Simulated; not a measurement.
# FeS2: the cost of one run

Computed with an electronic-structure code (DFT PBE, scalar-relativistic, plane waves, PAW, unless a step's input says otherwise).

## (1) Starting point

Symmetry: I4/mmm, No. 139, tetragonal system. The conventional cell has a = 4.296 Å, b = 4.296 Å, c = 5.376 Å, α = 90.00°, β = 90.00°, γ = 90.00°. Fe (site symmetry 4/mmm) has 8 S at 2.53 Å as nearest neighbours. S (site symmetry -4m2) has 4 Fe at 2.53 Å as nearest neighbours.

Coordinates:

```
CELL_PARAMETERS angstrom
-2.14779 2.14779 2.68814
2.14779 -2.14779 2.68814
2.14779 2.14779 -2.68814
ATOMIC_POSITIONS crystal
Fe 0.00000 0.00000 0.00000
S 0.75000 0.25000 0.50000
S 0.25000 0.75000 0.50000
```

The cell is invented: species swapped into a database cell of ZrH2 (I4/mmm, No. 139), with Fe on the Zr sites and S on the H sites. The dimensions are guesses.

## (2) Probe: one point on a coarse mesh

input.yaml

```yaml
crystal:
  lattice:
    - [-2.14779098, 2.14779098, 2.68813523]
    - [2.14779098, -2.14779098, 2.68813523]
    - [2.14779098, 2.14779098, -2.68813523]
  atoms:
    - { symbol: Fe, position: [0.0, 0.0, 0.0], spin: 4.0 }
    - { symbol: S, position: [0.75, 0.25, 0.5] }
    - { symbol: S, position: [0.25, 0.75, 0.5] }
basis:
  ecutwfc: 420
kpoints:
  mp_grid: { grid: [6, 6, 6] }
hamiltonian:
  xc: pbe
scf:
  occupations: { method: gaussian, width: 0.1 }
  lower_state_search: "off"
output:
  forces: true
  stress: true
  eigenvalues: true
  populations: true
magnetization:
  spin_polarized: true
```

The run is started by

```console
> dft run input.yaml --threads 1 --pin off --max-ram 2048MiB --backend cpu --events-out ev --progress --plain --runs-dir out
```

What time and memory should one allow on 1 thread of Intel Xeon Platinum 8488C (Sapphire Rapids), shared host?

About 5 s, with a peak of 0.37 GiB.
